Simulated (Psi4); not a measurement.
# SrF (SMILES [F][Sr]) at UMP2/def2-QZVP (density fitting, core potential, density fitting for correlation, sweep point 5)

Aim: the vertical ionisation energy of SrF at UMP2/def2-QZVP (density fitting, core potential, density fitting for correlation, sweep point 5), from 2 runs. 

Program for the calculation: Psi4 1.11.

### 1 The molecule

SrF has 2 atoms, charge 0, and is taken as a doublet. As SMILES, `[F][Sr]`. The coordinates come from a PBE0-D4/def2-TZVP relaxation.

Bond lengths: F1–Sr2 2.082 Å.

### 2 A single-point energy at UMP2/def2-QZVP (density fitting, core potential, density fitting for correlation, sweep point 5)

calc.py

```python
import psi4

psi4.set_memory(1600000000)
psi4.set_num_threads(1)
psi4.core.set_output_file('fsr.out', False)

mol = psi4.geometry("""
0 2
F      0.000000     0.000000    -0.069330
Sr     0.000000     0.000000     2.012350
units angstrom
symmetry c1
""")

psi4.set_options({
    'basis': 'def2-QZVP',
    'reference': 'uhf',
    'puream': True,
    'scf_type': 'df',
    'num_frozen_docc': 1,
    'maxiter': 100,
})

E, wfn = psi4.energy("mp2", return_wfn=True)
print(f'mp2 energy: {E:.10f} Eh')
```

Command:

```console
python calc.py
```

fsr.out:

```text
[...]
    !!!  WARNING: ECP capability is in beta. Please check occupations closely.  !!!
[...]
  Running in c1 symmetry.
[...]
  Nuclear repulsion =   22.878611967401334
[...]
  Multiplicity = 2
[...]
  Nalpha       = 10
  Nbeta        = 9
[...]
    Number of basis functions: 106
[...]
   @DF-UHF iter   1:  -129.80090589692657   -4.06381e-01   4.91013e-03 ADIIS/DIIS
[...]
   @DF-UHF iter  13:  -129.91308667668963   -1.04876e-11   6.39738e-09 DIIS
[...]
   @S^2 Observed:                7.503892846E-01
[...]
    Orbital Energies [Eh]
    ---------------------
    Alpha Occupied:
       1A    -26.152434     2A     -1.939412     3A     -1.435696
       4A     -1.085298     5A     -1.085298     6A     -1.069733
       7A     -0.526605     8A     -0.520622     9A     -0.520622
      10A     -0.191758
    Alpha Virtual:
      11A      0.008975    12A      0.008975    13A      0.030296
      14A      0.042278    15A      0.064262    16A      0.064262
      17A      0.086678    18A      0.086678    19A      0.098621
      20A      0.132600    21A      0.132600    22A      0.157607
      23A      0.164112    24A      0.164112    25A      0.197990
[...]
  @DF-UHF Final Energy:  -129.91308667668963
   => Energetics <=
    Nuclear Repulsion Energy =             22.8786119674013335
    One-Electron Energy =                -236.7357829004126870
    Two-Electron Energy =                  83.9440842563217160
    Total Energy =                       -129.9130866766896588
  UHF NO Occupations:
  HONO-2 :    8  A 1.9999401
  HONO-1 :    9  A 1.9999401
[...]
 Multipole Moments:
 ------------------------------------------------------------------------------------
     Multipole            Electronic (a.u.)      Nuclear  (a.u.)        Total (a.u.)
 ------------------------------------------------------------------------------------
 L = 1.  Multiply by 2.5417464519 to convert [e a0] to [Debye]
 Dipole X            :          0.0000000            0.0000000            0.0000000
 Dipole Y            :          0.0000000            0.0000000            0.0000000
 Dipole Z            :         23.2981511          -22.1214492            1.1767019
 Magnitude           :                                                    1.1767019
[...]
```

Standard output:

```text
mp2 energy: -130.4236620252 Eh
```

Wall time 3.9 s (1 thread of Intel Xeon at 2.70GHz, shared host); peak memory 0.25 GiB.

### 3 The singlet cation, same level

calc.py

```python
import psi4

psi4.set_memory(1600000000)
psi4.set_num_threads(1)
psi4.set_output_file('psi4.out', False)

mol = psi4.geometry("""
1 1
F      0.000000     0.000000    -0.069330
Sr     0.000000     0.000000     2.012350
symmetry c1
""")

psi4.set_options({
    'basis': 'def2-QZVP',
    'puream': True,
    'scf_type': 'df',
    'num_frozen_docc': 1,
})

result = psi4.energy('mp2')
print(f'mp2 energy: {result:.10f} Eh')
for k, v in sorted(psi4.core.scalar_variables().items()):
    print(f'{k:45s} {v:18.10f}')
```

Command:

```console
python calc.py
```

psi4.out:

```text
[...]
    !!!  WARNING: ECP capability is in beta. Please check occupations closely.  !!!
[...]
  Running in c1 symmetry.
[...]
  Nuclear repulsion =   22.878611967401334
[...]
  Multiplicity = 1
[...]
  Nalpha       = 9
  Nbeta        = 9
[...]
    Number of basis functions: 106
[...]
   @DF-RHF iter   1:  -129.62181062101979   -2.27286e-01   4.86590e-03 DIIS/ADIIS
[...]
   @DF-RHF iter  10:  -129.72476196928804   -1.07434e-11   4.86932e-09 DIIS
[...]
    Orbital Energies [Eh]
    ---------------------
    Doubly Occupied:
       1A    -26.322006     2A     -2.163022     3A     -1.604393
       4A     -1.311556     5A     -1.311556     6A     -1.288925
       7A     -0.692762     8A     -0.686294     9A     -0.686294
[...]
  @DF-RHF Final Energy:  -129.72476196928804
   => Energetics <=
    Nuclear Repulsion Energy =             22.8786119674013335
    One-Electron Energy =                -233.0731287180634013
    Two-Electron Energy =                  80.4697547813740357
    Total Energy =                       -129.7247619692880392
[...]
 Multipole Moments:
 ------------------------------------------------------------------------------------
     Multipole            Electronic (a.u.)      Nuclear  (a.u.)        Total (a.u.)
 ------------------------------------------------------------------------------------
 L = 1.  Multiply by 2.5417464519 to convert [e a0] to [Debye]
 Dipole X            :          0.0000000            0.0000000            0.0000000
 Dipole Y            :          0.0000000            0.0000000            0.0000000
 Dipole Z            :         25.5896331          -22.1214492            3.4681838
 Magnitude           :                                                    3.4681838
[...]
```

Standard output:

```text
mp2 energy: -130.2250892251 Eh
CURRENT CORRELATION ENERGY                         -0.5003272558
CURRENT ENERGY                                   -130.2250892251
CURRENT REFERENCE ENERGY                         -129.7247619693
CUSTOM SCS-MP2 CORRELATION ENERGY                  -0.4885263698
CUSTOM SCS-MP2 TOTAL ENERGY                      -130.2132883390
DD SOLVATION ENERGY                                 0.0000000000
HF KINETIC ENERGY                                 109.0527111957
HF POTENTIAL ENERGY                              -238.7774731649
HF TOTAL ENERGY                                  -129.7247619693
HF VIRIAL RATIO                                     2.1895601728
MP2 CORRELATION ENERGY                             -0.5003272558
MP2 DOUBLES ENERGY                                 -0.5003272558
MP2 OPPOSITE-SPIN CORRELATION ENERGY               -0.3712507129
MP2 SAME-SPIN CORRELATION ENERGY                   -0.1290765429
MP2 SINGLES ENERGY                                 -0.0000000000
MP2 TOTAL ENERGY                                 -130.2250892251
NUCLEAR REPULSION ENERGY                           22.8786119674
ONE-ELECTRON ENERGY                              -233.0731287181
PCM POLARIZATION ENERGY                             0.0000000000
PE ENERGY                                           0.0000000000
SCF ITERATION ENERGY                             -129.7247619693
SCF ITERATIONS                                     10.0000000000
SCF TOTAL ENERGY                                 -129.7247619693
SCS-MP2 CORRELATION ENERGY                         -0.4885263698
SCS-MP2 TOTAL ENERGY                             -130.2132883390
TWO-ELECTRON ENERGY                                80.4697547814
```

Run time: 3.3 s. Hardware: 1 thread of Intel Xeon at 2.70GHz, shared host; peak memory 0.25 GiB.

### 4 Results

At UMP2/def2-QZVP (density fitting, core potential, density fitting for correlation, sweep point 5), 1 core orbital frozen:

| quantity | value |
| --- | --- |
| doublet SrF: total energy | -130.42366 Eh |
| doublet SrF: HOMO energy (Hartree–Fock orbitals) (highest over α and β) | -5.22 eV |
| doublet SrF: LUMO energy (Hartree–Fock orbitals) (lowest over α and β) | -0.01 eV |
| doublet SrF: correlation energy (1 core orbital frozen) | -510.6 mEh |
| doublet SrF: ⟨S²⟩ of the reference determinant | 0.750 |
| singlet cation: total energy | -130.22509 Eh |
| singlet cation: HOMO energy (Hartree–Fock orbitals) | -18.68 eV |
| singlet cation: LUMO energy (Hartree–Fock orbitals) | -5.03 eV |
| singlet cation: HOMO–LUMO gap (Hartree–Fock orbitals) | 13.64 eV |
| singlet cation: correlation energy (1 core orbital frozen) | -500.3 mEh |
| vertical ionisation energy (to the singlet cation) | 5.403 eV |

In words: The vertical ionisation energy comes to 5.40 eV (521 kJ/mol). 
